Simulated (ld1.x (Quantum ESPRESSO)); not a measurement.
# Fr: variants of one PAW potential

Aim: generate and test one potential in full, then change one design choice at a time and see what happens to hardness, ghosts and transferability.

Program: ld1.x (Quantum ESPRESSO) 7.5. Reference atom: PBE, scalar-relativistic, spherical and spin-unpolarised. All values are calculated.

2 further runs of the same task are left out: 2 that didn't finish.

**1. The atom and the settings**

The settings as typed:

| Property | Result |
| --- | --- |
| element | francium (Fr, Z = 87) |
| type | PAW |
| frozen core | [Xe] 4f14 5d10 |
| valence charge | 9 |
| reference configuration | 6s2 6p6 7s1 7p0 |
| partial waves | 6s (bound): rcut 2.40, rcutus 3.00 bohr; 7s (bound): rcut 2.40, rcutus 3.00 bohr; 6p (bound): rcut 2.95, rcutus 3.35 bohr; 7p (bound, empty): rcut 2.95, rcutus 3.35 bohr; 6d channel at -0.1 Ry: rc 3.90 bohr |
| local potential | the d channel |
| core correction | Bessel-smoothed model core inside 1.90 bohr |
| augmentation charge | BESSEL, radius 2.60 bohr |

An earlier all-electron run gives the scale for the radii.

All-electron outer shells of the reference configuration (PBE, scalar-relativistic, ld1.x):

```json
{"shell": "5d", "level (eV)": "-57.62", "outermost node (bohr)": "0.47", "outermost maximum (bohr)": "0.90"}
{"shell": "6s", "level (eV)": "-28.45", "outermost node (bohr)": "0.88", "outermost maximum (bohr)": "1.58"}
{"shell": "6p", "level (eV)": "-12.21", "outermost node (bohr)": "1.01", "outermost maximum (bohr)": "1.93"}
{"shell": "7s", "level (eV)": "-2.17", "outermost node (bohr)": "2.12", "outermost maximum (bohr)": "4.58"}
{"shell": "7p", "level (eV)": "-0.61", "outermost node (bohr)": "2.81", "outermost maximum (bohr)": "7.00"}
{"shell": "6d", "level (eV)": "-0.22", "outermost node (bohr)": "1.29", "outermost maximum (bohr)": "4.81"}
```

**2. Generation of the first potential**

Contents of Fr.in:

```
 &input
   title='Fr', zed=87., rel=1, dft='PBE', iswitch=3,
   config='[Rn] 6d-2 7s1 7p0',
   nld=3, rlderiv=4.25, eminld=-4.0, emaxld=5.0, deld=0.02
 /
 &inputp
   pseudotype=3, lpaw=.true., tm=.true., lloc=2,
   nlcc=.true., new_core_ps=.true., rcore=1.90,
   which_augfun='BESSEL', rmatch_augfun=2.60,
   file_pseudopw='Fr.UPF', file_wfcaegen='ae.wfc', file_wfcncgen='nc.wfc', file_beta='beta', file_chi='chi', file_wfcusgen='us.wfc'
 /
5
6S  1  0   2.00   0.00  2.40  3.00  0.0
7S  2  0   1.00   0.00  2.40  3.00  0.0
6P  2  1   6.00   0.00  2.95  3.35  0.0
7P  3  1   0.00   0.00  2.95  3.35  0.0
6D  3  2  -2.00  -0.10  3.90  3.90  0.0
 &test
   configts(1)='6s2 6p6 7s1 7p0'
 /
```

On the command line:

```sh
ld1.x < Fr.in > Fr.out
```

Output in Fr.out (without the banner and most projector matrices):

```text
     Program LD1 v.7.5
     --------------------------- All-electron run ----------------------------

     Fr
     scalar relativistic calculation

     atomic number is 87.00
     dft =PBE   lsd =0 sic =0 latt =0  beta=0.20 tr2=1.0E-14
     Exchange-correlation= PBE
                           (   1   4   3   4   0   0   0)
     mesh =1287 r(mesh) = 100.39294 a.u. xmin = -7.00 dx = 0.01250
     1 Ry =  13.60569312 eV, c = 137.03599908

     n l     nl                  e(Ry)          e(Ha)          e(eV)
     1 0     1S 1( 2.00)     -7454.2557     -3727.1278   -101420.3152
     2 0     2S 1( 2.00)     -1363.6448      -681.8224    -18553.3321
     2 1     2P 1( 6.00)     -1152.1225      -576.0612    -15675.4247
     3 0     3S 1( 2.00)      -336.3703      -168.1851     -4576.5508
     3 1     3P 1( 6.00)      -276.7859      -138.3930     -3765.8646
     4 0     4S 1( 2.00)       -81.3830       -40.6915     -1107.2723
     4 1     4P 1( 6.00)       -61.8903       -30.9452      -842.0611
     3 2     3D 1(10.00)      -220.7715      -110.3858     -3003.7498
     5 0     5S 1( 2.00)       -16.3009        -8.1504      -221.7846
     5 1     5P 1( 6.00)       -10.5502        -5.2751      -143.5433
     4 2     4D 1(10.00)       -40.8189       -20.4095      -555.3701
     6 0     6S 1( 2.00)        -2.0914        -1.0457       -28.4553
     5 2     5D 1(10.00)        -4.2350        -2.1175       -57.6198
     4 3     4F 1(14.00)       -17.9464        -8.9732      -244.1736
     6 1     6P 1( 6.00)        -0.8972        -0.4486       -12.2075
     7 0     7S 1( 1.00)        -0.1594        -0.0797        -2.1693
     7 1     7P 1( 0.00)        -0.0445        -0.0223        -0.6055

     final scf error:  1.7E-15 reached in  26 iterations

     Etot =  -48517.208602 Ry,  -24258.604301 Ha, -660110.251428 eV

     Ekin =   55907.774861 Ry,   27953.887430 Ha,  760664.027947 eV
     Encl = -121919.753412 Ry,  -60959.876706 Ha,-1658802.750553 eV
     Eh   =   18350.519882 Ry,    9175.259941 Ha,  249671.542162 eV
     Exc  =    -855.749933 Ry,    -427.874967 Ha,  -11643.070984 eV

     normalization and overlap integrals

     s(1S/1S) =  1.000000  <r> =   0.0148  <r2> =    0.0003  r(max) =   0.0090
     s(2S/2S) =  1.000000  <r> =   0.0622  <r2> =    0.0046  r(max) =   0.0528
     s(2P/2P) =  1.000000  <r> =   0.0572  <r2> =    0.0040  r(max) =   0.0443
     s(3S/3S) =  1.000000  <r> =   0.1604  <r2> =    0.0295  r(max) =   0.1491
     s(3P/3P) =  1.000000  <r> =   0.1635  <r2> =    0.0310  r(max) =   0.1491
     s(4S/4S) =  1.000000  <r> =   0.3501  <r2> =    0.1382  r(max) =   0.3317
     s(4P/4P) =  1.000000  <r> =   0.3751  <r2> =    0.1597  r(max) =   0.3531
     s(3D/3D) =  1.000000  <r> =   0.1484  <r2> =    0.0258  r(max) =   0.1220
     s(5S/5S) =  1.000000  <r> =   0.7497  <r2> =    0.6284  r(max) =   0.7023
     s(5P/5P) =  1.000000  <r> =   0.8475  <r2> =    0.8070  r(max) =   0.7859
     s(4D/4D) =  1.000000  <r> =   0.3914  <r2> =    0.1764  r(max) =   0.3576
     s(6S/6S) =  1.000000  <r> =   1.7622  <r2> =    3.4830  r(max) =   1.5826
     s(5D/5D) =  1.000000  <r> =   1.0341  <r2> =    1.2213  r(max) =   0.9018
     s(4F/4F) =  1.000000  <r> =   0.3972  <r2> =    0.1863  r(max) =   0.3156
     s(6P/6P) =  1.000000  <r> =   2.2592  <r2> =    5.7989  r(max) =   1.9330
     s(7S/7S) =  1.000000  <r> =   5.5138  <r2> =   34.7146  r(max) =   4.5795
     s(7P/7P) =  1.000000  <r> =   8.5605  <r2> =   84.0923  r(max) =   7.0048

     ------------------------ End of All-electron run ------------------------

     --------------------- Generating PAW atomic setup --------------------

      Generating local pot.: lloc=2, matching radius rcloc =   3.9000

      Computing core charge for nlcc:

       r > 1.91 : true rho core
      Core charge pseudized with two Bessel functions
      Integrated core pseudo-charge :   8.54
      Wfc-us  6S rcutus= 3.032  Estimated cut-off energy=     6.13 Ry
      Wfc-us  7S rcutus= 3.032  Estimated cut-off energy=    12.41 Ry
      Wfc-us  6P rcutus= 3.350  Estimated cut-off energy=     7.52 Ry
      Wfc-us  7P rcutus= 3.350  Estimated cut-off energy=    13.52 Ry

     Required augmentation: BESSEL   radius:    2.600000
     Suggested rho cutoff for augmentation:   8.00 Ry

     Estimated PAW energy = -885.423999 Ryd

     The PAW screened D coefficients
    -0.14760     0.31373     0.00000     0.00000
     0.31373     0.06212     0.00000     0.00000
     0.00000     0.00000    -0.35925    -0.03118
     0.00000     0.00000    -0.03118    -0.03129

     The PAW descreened D coefficients (US)
    -0.60664    -0.36091     0.00000     0.00000
    -0.36091    -0.39334     0.00000     0.00000
     0.00000     0.00000    -0.07847    -0.16738
     0.00000     0.00000    -0.16738    -0.11857

     ------------------- End of pseudopotential generation -------------------

     [... the all-electron block is printed once more ...]


     Computing logarithmic derivative in   4.27533
     Computing logarithmic derivative in   4.27533
     Computing the partial wave expansion
     R is outside the sphere for l=    0 j= 0.00
     R is outside the sphere for l=    0 j= 0.00
     R is outside the sphere for l=    1 j= 0.00
     R is outside the sphere for l=    1 j= 0.00
       no projector for channel:   2

     ---------------------- Testing the pseudopotential ----------------------

     Fr
     scalar relativistic calculation

     atomic number is 87.00   valence charge is  9.00
     dft = SLA  PW   PBX  PBC   lsd =0 sic =0 latt =0  beta=0.20 tr2=1.0E-14
     mesh =1287 r(mesh) = 100.39294 xmin = -7.00 dx = 0.01250

     n l     nl             e AE (Ry)        e PS (Ry)    De AE-PS (Ry)
     1 0     6S   1( 2.00)       -2.09143       -2.09141       -0.00001
     2 1     6P   1( 6.00)       -0.89723       -0.89722       -0.00001
     2 0     7S   1( 1.00)       -0.15944       -0.15944       -0.00000
     3 1     7P   1( 0.00)       -0.04450       -0.04450       -0.00000

     eps = 4.6E-17  iter =  6

     Etot =  -48517.208602 Ry,  -24258.604301 Ha, -660110.251428 eV
     Etotps =  -885.424004 Ry,    -442.712002 Ha,  -12046.807277 eV

     Ekin =      85.660390 Ry,      42.830195 Ha,    1165.468980 eV
     Encl =    -145.853044 Ry,     -72.926522 Ha,   -1984.431753 eV
     Ehrt =      30.518632 Ry,      15.259316 Ha,     415.227137 eV
     Ecxc =    -855.749982 Ry,    -427.874991 Ha,  -11643.071641 eV
     (Ecc =     -11.650398 Ry,      -5.825199 Ha,    -158.511745 eV)

     ---------------------- End of pseudopotential test ----------------------
```

It took 2 s on 1 thread of Neoverse-V1, shared host. This counts the later configuration tests of the new file too.

All-electron and pseudo partial waves u(r) = r·R(r), from the program's wave files:

```tsv
r (bohr)	7s AE	7s PS	6p AE	6p PS
0.195	0.0280	0.1654	0.0482	0.0186
0.390	0.0026	0.3121	0.1002	0.0725
0.585	-0.1319	0.4243	-0.3359	0.1558
0.780	-0.0575	0.4914	-0.3347	0.2596
0.975	0.0812	0.5095	-0.0553	0.3730
1.170	0.1799	0.4812	0.2630	0.4845
1.365	0.2147	0.4147	0.5129	0.5835
1.560	0.1963	0.3218	0.6723	0.6611
1.755	0.1427	0.2153	0.7526	0.7117
1.950	0.0699	0.1068	0.7733	0.7329
2.145	-0.0102	0.0048	0.7534	0.7257
2.340	-0.0898	-0.0859	0.7082	0.6942
2.535	-0.1640	-0.1641	0.6490	0.6446
2.730	-0.2304	-0.2308	0.5840	0.5839
2.925	-0.2879	-0.2879	0.5183	0.5190
3.120	-0.3363	-0.3363	0.4552	0.4554
3.315	-0.3760	-0.3760	0.3965	0.3966
3.510	-0.4078	-0.4078	0.3434	0.3434
3.705	-0.4324	-0.4324	0.2958	0.2958
3.900	-0.4506	-0.4506	0.2539	0.2539
4.095	-0.4633	-0.4633	0.2172	0.2172
4.290	-0.4712	-0.4712	0.1853	0.1853
4.485	-0.4749	-0.4749	0.1578	0.1578
4.680	-0.4752	-0.4752	0.1341	0.1341
4.875	-0.4725	-0.4725	0.1138	0.1138
5.070	-0.4672	-0.4672	0.0965	0.0965
```

**3. Testing the new file in other configurations**

Contents of Fr.test.in:

```
 &input
   title='Fr', zed=87., rel=1, dft='PBE', iswitch=2,
   config='[Rn] 6d-2 7s1 7p0'
 /
 &test
   file_pseudo='Fr.UPF', nconf=6,
   configts(1)='6s2 6p6 7s1 7p0',
   configts(2)='6s2 6p6 7s0 7p0',
   configts(3)='6s2 6p6 7s0.5 7p0',
   configts(4)='6s2 6p6 7s0 7p1',
   configts(5)='6s2 6p5 7s1 7p0',
   configts(6)='6s1 6p6 7s1 7p0'
 /
```

On the command line:

```sh
ld1.x < Fr.test.in > Fr.test.out
```

Fr.test.out, the pseudopotential blocks, each with the warnings that came before it:

```text
     ---------------------- Testing the pseudopotential ----------------------

     Fr
     scalar relativistic calculation

     atomic number is 87.00   valence charge is  9.00
     dft =SLA  PW   PBX  PBC   lsd =0 sic =0 latt =0  beta=0.20 tr2=1.0E-14
     mesh =1287 r(mesh) = 100.39294 xmin = -7.00 dx = 0.01250

     n l     nl             e AE (Ry)        e PS (Ry)    De AE-PS (Ry)
     1 0     6S   1( 2.00)       -2.09143       -2.09141       -0.00001
     2 1     6P   1( 6.00)       -0.89723       -0.89722       -0.00001
     2 0     7S   1( 1.00)       -0.15944       -0.15944       -0.00000
     3 1     7P   1( 0.00)       -0.04450       -0.04450       -0.00000

     eps = 4.3E-17  iter =  6

     Etot =  -48517.208602 Ry,  -24258.604301 Ha, -660110.251427 eV
     Etotps =  -885.424004 Ry,    -442.712002 Ha,  -12046.807277 eV

     Ekin =      85.660390 Ry,      42.830195 Ha,    1165.468980 eV
     Encl =    -145.853044 Ry,     -72.926522 Ha,   -1984.431753 eV
     Ehrt =      30.518632 Ry,      15.259316 Ha,     415.227137 eV
     Ecxc =    -855.749982 Ry,    -427.874991 Ha,  -11643.071641 eV
     (Ecc =     -11.650398 Ry,      -5.825199 Ha,    -158.511745 eV)

     ---------------------- End of pseudopotential test ----------------------

     ---------------------- Testing the pseudopotential ----------------------

     Fr
     scalar relativistic calculation

     atomic number is 87.00   valence charge is  9.00
     dft =SLA  PW   PBX  PBC   lsd =0 sic =0 latt =0  beta=0.20 tr2=1.0E-14
     mesh =1287 r(mesh) = 100.39294 xmin = -7.00 dx = 0.01250

     n l     nl             e AE (Ry)        e PS (Ry)    De AE-PS (Ry)
     1 0     6S   1( 2.00)       -2.47981       -2.47897       -0.00084
     2 1     6P   1( 6.00)       -1.27992       -1.27968       -0.00024
     2 0     7S   1( 0.00)       -0.43689       -0.43670       -0.00019
     3 1     7P   1( 0.00)       -0.24530       -0.24541        0.00010

     eps = 3.1E-15  iter =  9

     Etot =  -48516.911994 Ry,  -24258.455997 Ha, -660106.215868 eV
     Etotps =  -885.127456 Ry,    -442.563728 Ha,  -12042.772543 eV
     dEtot_ae =       0.296608 Ry
     dEtot_ps =       0.296548 Ry,   Delta E=       0.000061 Ry

     Ekin =      85.359924 Ry,      42.679962 Ha,    1161.380926 eV
     Encl =    -142.200094 Ry,     -71.100047 Ha,   -1934.730835 eV
     Ehrt =      27.255054 Ry,      13.627527 Ha,     370.823898 eV
     Ecxc =    -855.542340 Ry,    -427.771170 Ha,  -11640.246531 eV
     (Ecc =     -11.650398 Ry,      -5.825199 Ha,    -158.511745 eV)

     ---------------------- End of pseudopotential test ----------------------

     ---------------------- Testing the pseudopotential ----------------------

     Fr
     scalar relativistic calculation

     atomic number is 87.00   valence charge is  9.00
     dft =SLA  PW   PBX  PBC   lsd =0 sic =0 latt =0  beta=0.20 tr2=1.0E-14
     mesh =1287 r(mesh) = 100.39294 xmin = -7.00 dx = 0.01250

     n l     nl             e AE (Ry)        e PS (Ry)    De AE-PS (Ry)
     1 0     6S   1( 2.00)       -2.27376       -2.27344       -0.00032
     2 1     6P   1( 6.00)       -1.07753       -1.07745       -0.00007
     2 0     7S   1( 0.50)       -0.29443       -0.29436       -0.00007
     3 1     7P   1( 0.00)       -0.14746       -0.14748        0.00002

     eps = 9.4E-15  iter =  9

     Etot =  -48517.095869 Ry,  -24258.547934 Ha, -660108.717608 eV
     Etotps =  -885.311278 Ry,    -442.655639 Ha,  -12045.273571 eV
     dEtot_ae =       0.112734 Ry
     dEtot_ps =       0.112725 Ry,   Delta E=       0.000008 Ry

     Ekin =      85.547055 Ry,      42.773528 Ha,    1163.926983 eV
     Encl =    -144.152288 Ry,     -72.076144 Ha,   -1961.291797 eV
     Ehrt =      28.943934 Ry,      14.471967 Ha,     393.802286 eV
     Ecxc =    -855.649980 Ry,    -427.824990 Ha,  -11641.711044 eV
     (Ecc =     -11.650398 Ry,      -5.825199 Ha,    -158.511745 eV)

     ---------------------- End of pseudopotential test ----------------------

     ---------------------- Testing the pseudopotential ----------------------

     Fr
     scalar relativistic calculation

     atomic number is 87.00   valence charge is  9.00
     dft =SLA  PW   PBX  PBC   lsd =0 sic =0 latt =0  beta=0.20 tr2=1.0E-14
     mesh =1287 r(mesh) = 100.39294 xmin = -7.00 dx = 0.01250

     n l     nl             e AE (Ry)        e PS (Ry)    De AE-PS (Ry)
     1 0     6S   1( 2.00)       -2.20047       -2.19939       -0.00108
     2 1     6P   1( 6.00)       -1.00254       -1.00219       -0.00036
     2 0     7S   1( 0.00)       -0.21564       -0.21545       -0.00019
     3 1     7P   1( 1.00)       -0.09354       -0.09353       -0.00001

     eps = 8.8E-15  iter = 11

     Etot =  -48517.090508 Ry,  -24258.545254 Ha, -660108.644679 eV
     Etotps =  -885.306015 Ry,    -442.653008 Ha,  -12045.201961 eV
     dEtot_ae =       0.118094 Ry
     dEtot_ps =       0.117989 Ry,   Delta E=       0.000105 Ry

     Ekin =      85.591369 Ry,      42.795685 Ha,    1164.529901 eV
     Encl =    -144.819497 Ry,     -72.409749 Ha,   -1970.369641 eV
     Ehrt =      29.601139 Ry,      14.800569 Ha,     402.744010 eV
     Ecxc =    -855.679025 Ry,    -427.839513 Ha,  -11642.106232 eV
     (Ecc =     -11.650398 Ry,      -5.825199 Ha,    -158.511745 eV)

     ---------------------- End of pseudopotential test ----------------------

     Warning: n=1, l=0 expected 0 nodes, found 1
     ---------------------- Testing the pseudopotential ----------------------

     Fr
     scalar relativistic calculation

     atomic number is 87.00   valence charge is  9.00
     dft =SLA  PW   PBX  PBC   lsd =0 sic =0 latt =0  beta=0.20 tr2=1.0E-14
     mesh =1287 r(mesh) = 100.39294 xmin = -7.00 dx = 0.01250

     n l     nl             e AE (Ry)        e PS (Ry)    De AE-PS (Ry)
     1 0     6S   1( 2.00)       -2.75405       -2.75745        0.00340
     2 1     6P   1( 5.00)       -1.51155       -1.51335        0.00180
     2 0     7S   1( 1.00)       -0.54849       -0.54853        0.00003
     3 1     7P   1( 0.00)       -0.33523       -0.33561        0.00037

     eps = 2.2E-17  iter = 15

     Etot =  -48516.012322 Ry,  -24258.006161 Ha, -660093.975201 eV
     Etotps =  -884.226169 Ry,    -442.113085 Ha,  -12030.509913 eV
     dEtot_ae =       1.196281 Ry
     dEtot_ps =       1.197834 Ry,   Delta E=      -0.001554 Ry

     Ekin =      82.940713 Ry,      41.470357 Ha,    1128.465892 eV
     Encl =    -137.366898 Ry,     -68.683449 Ha,   -1868.971857 eV
     Ehrt =      25.230770 Ry,      12.615385 Ha,     343.282111 eV
     Ecxc =    -855.030755 Ry,    -427.515377 Ha,  -11633.286058 eV
     (Ecc =     -11.650398 Ry,      -5.825199 Ha,    -158.511745 eV)

     ---------------------- End of pseudopotential test ----------------------

     Warning: n=2, l=1 expected 0 nodes, found 1
     ---------------------- Testing the pseudopotential ----------------------

     Fr
     scalar relativistic calculation

     atomic number is 87.00   valence charge is  9.00
     dft =SLA  PW   PBX  PBC   lsd =0 sic =0 latt =0  beta=0.20 tr2=1.0E-14
     mesh =1287 r(mesh) = 100.39294 xmin = -7.00 dx = 0.01250

     n l     nl             e AE (Ry)        e PS (Ry)    De AE-PS (Ry)
     1 0     6S   1( 1.00)       -2.82271       -2.82374        0.00102
     2 1     6P   1( 6.00)       -1.56130       -1.56396        0.00267
     2 0     7S   1( 1.00)       -0.55588       -0.55399       -0.00189
     3 1     7P   1( 0.00)       -0.33784       -0.33992        0.00208

     eps = 2.2E-15  iter = 16

     Etot =  -48514.760527 Ry,  -24257.380264 Ha, -660076.943670 eV
     Etotps =  -882.973855 Ry,    -441.486927 Ha,  -12013.471302 eV
     dEtot_ae =       2.448075 Ry
     dEtot_ps =       2.450149 Ry,   Delta E=      -0.002074 Ry

     Ekin =      79.135369 Ry,      39.567685 Ha,    1076.691552 eV
     Encl =    -132.161523 Ry,     -66.080762 Ha,   -1798.149130 eV
     Ehrt =      24.862189 Ry,      12.431095 Ha,     338.267320 eV
     Ecxc =    -854.809890 Ry,    -427.404945 Ha,  -11630.281043 eV
     (Ecc =     -11.650398 Ry,      -5.825199 Ha,    -158.511745 eV)

     ---------------------- End of pseudopotential test ----------------------
```

Excitation and ionisation energies from 6s2 6p6 7s1 7p0, with the error of the potential. A star marks tests that logged a warning.

```tsv
valence configuration	charge	ΔE all-electron (eV)	error AE − PS (meV)
6s2 6p6 7s0 7p0	+1	4.036	+0.8
6s2 6p6 7s0.5 7p0	+0.5	1.534	+0.1
6s2 6p6 7s0 7p1	0	1.607	+1.4
6s2 6p5 7s1 7p0 *	+1	16.276	-21
6s1 6p6 7s1 7p0 *	+1	33.308	-28
```

**4. Scattering by logarithmic derivatives**

Taken from the files of the generation run. The phase is arctan(r·u′/u) with u = r·R, unwrapped, with energies in Ry. A pole is an energy at which the radial function vanishes at the test radius. The pseudo phase is shifted by a multiple of π to meet the all-electron one at the reference energy. Levels narrower than the energy grid can be missing from the poles. The last column is the largest difference on the grid between −1 and +1 Ry.

| channel | radius (bohr) | reference (Ry) | poles AE | poles PS | window around the reference with phases within 0.05 rad (Ry) | largest difference near zero (rad) |
| --- | --- | --- | --- | --- | --- | --- |
| s | 4.28 | -0.16 | -2.08, 0.92, 4.64 | -2.08, 0.91, 4.20 | below 2.1 | 0.001 |
| p | 4.28 | -0.04 | -0.83, 1.80 | -0.83, 1.67, 4.13 | below 2.1 | 0.018 |
| d | 4.28 | -0.10 | 0.54, 3.31 | 0.53, 3.08 | below 1.3 | 0.007 |

Phases (rad) along the scan:

```tsv
E (Ry)	p AE	p PS	s AE	s PS
-4.00	1.449	1.449	1.447	1.447
-3.52	1.440	1.440	1.437	1.437
-3.04	1.429	1.429	1.425	1.425
-2.56	1.414	1.414	1.406	1.406
-2.08	1.392	1.392	-1.593	-1.593
-1.60	1.354	1.353	-1.775	-1.775
-1.12	1.207	1.206	-1.835	-1.835
-0.64	-1.742	-1.742	-1.978	-1.978
-0.16	-1.921	-1.921	-2.840	-2.840
0.32	-2.522	-2.525	-4.454	-4.455
0.80	-4.283	-4.297	-4.684	-4.685
1.28	-4.599	-4.614	-4.785	-4.788
1.76	-4.705	-4.731	-4.891	-4.902
2.24	-4.777	-4.849	-5.160	-5.253
2.72	-4.860	-5.506	-7.010	-7.300
3.20	-5.057	-7.650	-7.635	-7.694
3.68	-6.652	-7.798	-7.758	-7.794
4.16	-7.605	-7.857	-7.815	-7.850
4.64	-7.744	-7.902	-7.854	-7.899
```

**5. Plane-wave convergence, by spherical Bessel functions**

This step uses the generator's waves and projectors in a separate script. Basis: spherical Bessel functions vanishing at 20 bohr, q² up to the cutoff; potential fixed at the reference.

All-electron valence levels (Ry): 6s -2.0914, 7s -0.1594, 6p -0.8972, 7p -0.0445. The lowest levels of each channel (Ry) by cutoff; the last column sums, over occupied levels, occupation times the distance from the level at 400 Ry. A positive value at high cutoff is not a bound level.

```tsv
cutoff (Ry)	s #1	s #2	p #1	p #2	d #1	f #1	Σ f·Δε (mRy)
8	-2.0912	-0.1581	-0.8971	-0.0425	-0.0154	0.0777	3.1
10	-2.0913	-0.1594	-0.8971	-0.0434	-0.0154	0.0777	1.4
12	-2.0914	-0.1596	-0.8972	-0.0436	-0.0154	0.0777	0.4
15	-2.0914	-0.1596	-0.8973	-0.0436	-0.0154	0.0777	0.2
18	-2.0914	-0.1597	-0.8973	-0.0436	-0.0154	0.0777	0.1
400	-2.0914	-0.1597	-0.8973	-0.0436	-0.0154	0.0777	0.0
```

The sum stays within 10 mRy from 8 Ry and within 1 mRy from 12 Ry. The sum leaves out empty levels, which can need more. Ghost test: no level below the all-electron spectrum of its channel (s, p, d, f tested).

(Continued in part 2 of 2.)
